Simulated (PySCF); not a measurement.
**CdHOF (SMILES [OH][Cd][F]): levels of theory compared**

We compute a comparison of 3 runs (BLYP/def2-TZVP, PBE/def2-TZVP, MP2/3-21G) of CdHOF. Input form: a Python script.

The results are computed with PySCF 2.14.0.

## (1) The system as given

CdHOF: 4 atoms, total charge 0, spin state singlet. As SMILES, `[OH][Cd][F]`. The coordinates come from a PBE0-D4/def2-TZVP relaxation.

Bond lengths: O1–Cd2 1.952 Å, Cd2–F3 1.928 Å, O1–H4 0.960 Å. Angles: O1–Cd2–F3 176.2°, Cd2–O1–H4 112.1°.

## (2) Energy and forces at BLYP/def2-TZVP (core potential) (run 1)

run.py

```python
from pyscf import gto, dft

system = gto.Mole()
system.atom = 'O -0.855700 0.706600 -0.796900; Cd 0.572200 -0.196100 0.181200; F 2.065500 -1.026500 1.074500; H -1.726600 0.455700 -0.479200'
system.basis = 'def2-tzvp'
system.charge = 0
system.ecp = {'Cd': 'def2-svp'}
system.verbose = 3
system.max_memory = 1860
system.build()

mf = dft.RKS(system)
mf.xc = 'blyp'
mf.grids.level = 5
mf.conv_tol = 1e-10
mf.kernel()
if not mf.converged:
    mf = mf.newton().run(mf.mo_coeff, mf.mo_occ)

e_tot = mf.e_tot
print('Final energy', e_tot)
grad = mf.nuc_grad_method().kernel()
mf.analyze()
```

Run with:

```console
$ OMP_NUM_THREADS=1 python run.py
```

The program printed:

```text
converged SCF energy = -343.478469983854
[... 16 lines left out ...]
MO #8   energy= -0.877045591989017 occ= 2
[... 9 lines left out ...]
MO #18  energy= -0.283800771256021 occ= 2
[... 9 lines left out ...]
MO #28  energy= 0.337889722307859  occ= 0
[... 9 lines left out ...]
MO #38  energy= 0.618402093654921  occ= 0
[... 9 lines left out ...]
MO #48  energy= 1.76692584075456   occ= 0
[... 9 lines left out ...]
MO #58  energy= 2.22349094473467   occ= 0
[... 9 lines left out ...]
MO #68  energy= 2.57404331640872   occ= 0
[... 9 lines left out ...]
MO #78  energy= 3.34535621676956   occ= 0
[... 9 lines left out ...]
MO #88  energy= 6.15474833709314   occ= 0
[... 9 lines left out ...]
MO #98  energy= 6.82829016915608   occ= 0
[... 9 lines left out ...]
MO #108 energy= 113.107912256371   occ= 0
[... 5 lines left out ...]
Dipole moment(X, Y, Z, Debye): -2.07534,  0.01587,  0.05686
```

Run time: 31 s. Hardware: 1 thread of Intel Xeon at 2.70GHz, shared host; peak memory 1.1 GiB.

## (3) Energy and gradient at PBE/def2-TZVP (core potential) (run 2)

calc.py

```python
# [OH][Cd][F]
import pyscf.grad
from pyscf import gto, dft

molecule = gto.Mole()
molecule.atom = '''
O   -0.855700   0.706600  -0.796900
Cd   0.572200  -0.196100   0.181200
F    2.065500  -1.026500   1.074500
H   -1.726600   0.455700  -0.479200
'''
molecule.basis = 'def2-tzvp'
molecule.charge = 0
molecule.verbose = 4
molecule.ecp = {'Cd': 'def2-svp'}
molecule.max_memory = 1860
molecule.build()

calc0 = dft.RKS(molecule)
calc0.xc = 'pbe'
calc0.grids.level = 5
calc0.conv_tol = 1e-10
calc0.kernel()
if not calc0.converged:
    calc0 = calc0.newton().run(calc0.mo_coeff, calc0.mo_occ)

e_tot = calc0.e_tot
print('Final energy', e_tot)
grad = calc0.Gradients().kernel()
dip = calc0.dip_moment()
pop, q = calc0.mulliken_pop()
```

Run with:

```console
$ OMP_NUM_THREADS=1 python calc.py
```

The program printed:

```text
PySCF version 2.14.0

[INPUT] num. atoms = 4
[INPUT] num. electrons = 38
[INPUT] charge = 0
[INPUT] spin (= nelec alpha-beta = 2S) = 0
[INPUT] symmetry False subgroup None
[INPUT] Mole.unit = angstrom
[INPUT] Symbol           X                Y                Z      unit          X                Y                Z       unit  Magmom
[INPUT]  1 O     -0.855700000000   0.706600000000  -0.796900000000 AA   -1.617038644790   1.335280479618  -1.505922748666 Bohr   0.0
[INPUT]  2 Cd     0.572200000000  -0.196100000000   0.181200000000 AA    1.081301288476  -0.370575293027   0.342418373771 Bohr   0.0
[INPUT]  3 F      2.065500000000  -1.026500000000   1.074500000000 AA    3.903229310289  -1.939803866866   2.030510720845 Bohr   0.0
[INPUT]  4 H     -1.726600000000   0.455700000000  -0.479200000000 AA   -3.262801126674   0.861148194964  -0.905556758892 Bohr   0.0

nuclear repulsion = 112.37174422154
number of shells = 40
number of NR pGTOs = 165
number of NR cGTOs = 108
basis = def2-tzvp
ecp = {'Cd': 'def2-svp'}

[... 64 lines left out ...]
converged SCF energy = -343.363467995801
Final energy -343.3634679958007
[... 11 lines left out ...]
Dipole moment(X, Y, Z, Debye): -2.06061,  0.00817,  0.06511
[... 74 lines left out ...]
pop of  2 F 3s            0.62087
pop of  2 F 4s            0.95828
pop of  2 F 5s            0.41899
pop of  2 F 2px           0.72231
pop of  2 F 2py           0.77147
pop of  2 F 2pz           0.76789
pop of  2 F 3px           0.66920
pop of  2 F 3py           0.69497
pop of  2 F 3pz           0.69312
pop of  2 F 4px           0.37575
pop of  2 F 4py           0.42094
pop of  2 F 4pz           0.41819
pop of  2 F 3dxy          0.00004
pop of  2 F 3dyz          0.00002
pop of  2 F 3dz^2         0.00002
pop of  2 F 3dxz          0.00004
pop of  2 F 3dx2-y2       0.00003
pop of  2 F 4dxy          0.00155
pop of  2 F 4dyz          0.00073
pop of  2 F 4dz^2         0.00085
pop of  2 F 4dxz          0.00165
pop of  2 F 4dx2-y2       0.00130
pop of  2 F 4f-3          0.00003
pop of  2 F 4f-2          0.00003
pop of  2 F 4f-1          0.00001
pop of  2 F 4f+0          0.00002
pop of  2 F 4f+1          0.00003
pop of  2 F 4f+2          0.00002
pop of  2 F 4f+3          0.00002
pop of  3 H 1s            0.26410
pop of  3 H 2s            0.32966
pop of  3 H 3s            0.04319
pop of  3 H 2px           0.01881
pop of  3 H 2py           0.01634
pop of  3 H 2pz           0.01608
 ** Mulliken atomic charges  **
charge of    0O =     -0.68355
charge of    1Cd =      0.87963
charge of    2F =     -0.50791
charge of    3H =      0.31182
```

It took 32 s on 1 thread of Intel Xeon at 2.70GHz, shared host; peak memory 1.1 GiB.

## (4) Energy and gradient at MP2/3-21G (run 3)

start.xyz

```xyz
4

O     -0.855700     0.706600    -0.796900
Cd     0.572200    -0.196100     0.181200
F      2.065500    -1.026500     1.074500
H     -1.726600     0.455700    -0.479200
```

job.py

```python
import pyscf.grad
from pyscf import gto, scf, mp

molecule = gto.M(
    atom='start.xyz',
    basis='3-21g',
    max_memory=1860,
    verbose=4,
    charge=0,
    spin=0,
)

mf = scf.RHF(molecule)
mf.conv_tol = 1e-10
mf.kernel()
if not mf.converged:
    mf = mf.newton().run(mf.mo_coeff, mf.mo_occ)

pt = mp.MP2(mf, frozen=16).run()
e_tot = pt.e_tot
print('Final energy', e_tot)
grad = pt.Gradients().kernel()
mf.analyze()
```

Run with:

```console
$ OMP_NUM_THREADS=1 python job.py
```

The program printed:

```text
PySCF version 2.14.0

[INPUT] num. atoms = 4
[INPUT] num. electrons = 66
[INPUT] charge = 0
[INPUT] spin (= nelec alpha-beta = 2S) = 0
[INPUT] symmetry False subgroup None
[INPUT] Mole.unit = angstrom
[INPUT] Symbol           X                Y                Z      unit          X                Y                Z       unit  Magmom
[INPUT]  1 O     -0.855700000000   0.706600000000  -0.796900000000 AA   -1.617038644790   1.335280479618  -1.505922748666 Bohr   0.0
[INPUT]  2 Cd     0.572200000000  -0.196100000000   0.181200000000 AA    1.081301288476  -0.370575293027   0.342418373771 Bohr   0.0
[INPUT]  3 F      2.065500000000  -1.026500000000   1.074500000000 AA    3.903229310289  -1.939803866866   2.030510720845 Bohr   0.0
[INPUT]  4 H     -1.726600000000   0.455700000000  -0.479200000000 AA   -3.262801126674   0.861148194964  -0.905556758892 Bohr   0.0

nuclear repulsion = 248.2362902368
number of shells = 26
number of NR pGTOs = 114
number of NR cGTOs = 56
basis = 3-21g
ecp = {}

[... 60 lines left out ...]
Nuclear Repulsion Energy =             248.236290236800414
[... 7 lines left out ...]
MO #2   energy= -141.538712523419  occ= 2
[... 5 lines left out ...]
MO #8   energy= -23.3258818072546  occ= 2
[... 5 lines left out ...]
MO #14  energy= -16.1375491200761  occ= 2
[... 5 lines left out ...]
MO #20  energy= -2.99591146672256  occ= 2
[... 5 lines left out ...]
MO #26  energy= -0.821472806337319 occ= 2
[... 5 lines left out ...]
MO #32  energy= -0.430021250714509 occ= 2
[... 5 lines left out ...]
MO #38  energy= 0.213717251462404  occ= 0
[... 5 lines left out ...]
MO #44  energy= 1.51940363061711   occ= 0
[... 5 lines left out ...]
MO #50  energy= 2.00720393168691   occ= 0
[... 5 lines left out ...]
MO #56  energy= 3.91642315441619   occ= 0
[... 24 lines left out ...]
pop of  1 Cd 4py          1.99958
pop of  1 Cd 4pz          1.99959
pop of  1 Cd 5px          0.04080
pop of  1 Cd 5py          0.05077
pop of  1 Cd 5pz          0.04752
pop of  1 Cd 6px          0.01818
pop of  1 Cd 6py          0.00567
pop of  1 Cd 6pz          0.00649
pop of  1 Cd 3dxy         1.99998
pop of  1 Cd 3dyz         1.99999
pop of  1 Cd 3dz^2        1.99999
pop of  1 Cd 3dxz         1.99997
pop of  1 Cd 3dx2-y2      1.99999
pop of  1 Cd 4dxy         1.97557
pop of  1 Cd 4dyz         1.98967
pop of  1 Cd 4dz^2        1.99751
pop of  1 Cd 4dxz         1.97164
pop of  1 Cd 4dx2-y2      1.99199
pop of  1 Cd 5dxy         0.00151
pop of  1 Cd 5dyz         0.00115
pop of  1 Cd 5dz^2        0.00168
pop of  1 Cd 5dxz         0.00146
pop of  1 Cd 5dx2-y2      0.00174
pop of  2 F 1s            1.99990
pop of  2 F 2s            1.95526
pop of  2 F 3s            0.00393
pop of  2 F 2px           1.86485
pop of  2 F 2py           1.94041
pop of  2 F 2pz           1.93543
pop of  2 F 3px           0.00313
pop of  2 F 3py           0.00220
pop of  2 F 3pz           0.00228
pop of  3 H 1s            0.73104
pop of  3 H 2s            0.00999
 ** Mulliken atomic charges  **
charge of    0O =     -0.88539
charge of    1Cd =      1.33380
charge of    2F =     -0.70739
charge of    3H =      0.25898
Dipole moment(X, Y, Z, Debye): -2.13710, -0.36194,  0.49003
```

Wall time 3.9 s (1 thread of Intel Xeon at 2.70GHz, shared host); peak memory 0.31 GiB.

## (5) Overview of the runs

| run | level | core potential | integration grid | energy (Eh) | dipole moment (D) of the reference | HOMO energy (eV) | LUMO energy (eV) | wall time |
| --- | --- | --- | --- | --- | --- | --- | --- | --- |
| 1 | BLYP/def2-TZVP (core potential) | def2-svp | 5 | -343.478470 | 2.08 | -6.78 | -2.83 | 31 s |
| 2 | PBE/def2-TZVP (core potential) | def2-svp | 5 | -343.363468 | 2.06 | -6.84 | -2.81 | 32 s |
| 3 | MP2/3-21G | – | – | -5614.124246 | 2.22 | -11.68 | 0.97 | 3.9 s |

## (6) Outcome

| quantity | value |
| --- | --- |
| run 3: total energy | -5614.12425 Eh |
| run 3: dipole moment (Hartree–Fock density) | 2.22 D |
| run 3: HOMO energy (Hartree–Fock orbitals) | -11.68 eV |
| run 3: LUMO energy (Hartree–Fock orbitals) | 0.97 eV |
| run 3: HOMO–LUMO gap (Hartree–Fock orbitals) | 12.65 eV |
| run 3: correlation energy (16 core orbitals frozen) | -356.2 mEh |
| run 3: largest force on an atom | 1.640 eV/Å |

Totals of different functionals can't be ranked against each other. Some runs of one species differ in core potentials or relativity; totals across that change don't compare. In run 3 relativity is left out where basis or elements ask for it. All runs together took 68 s, the longest 32 s.
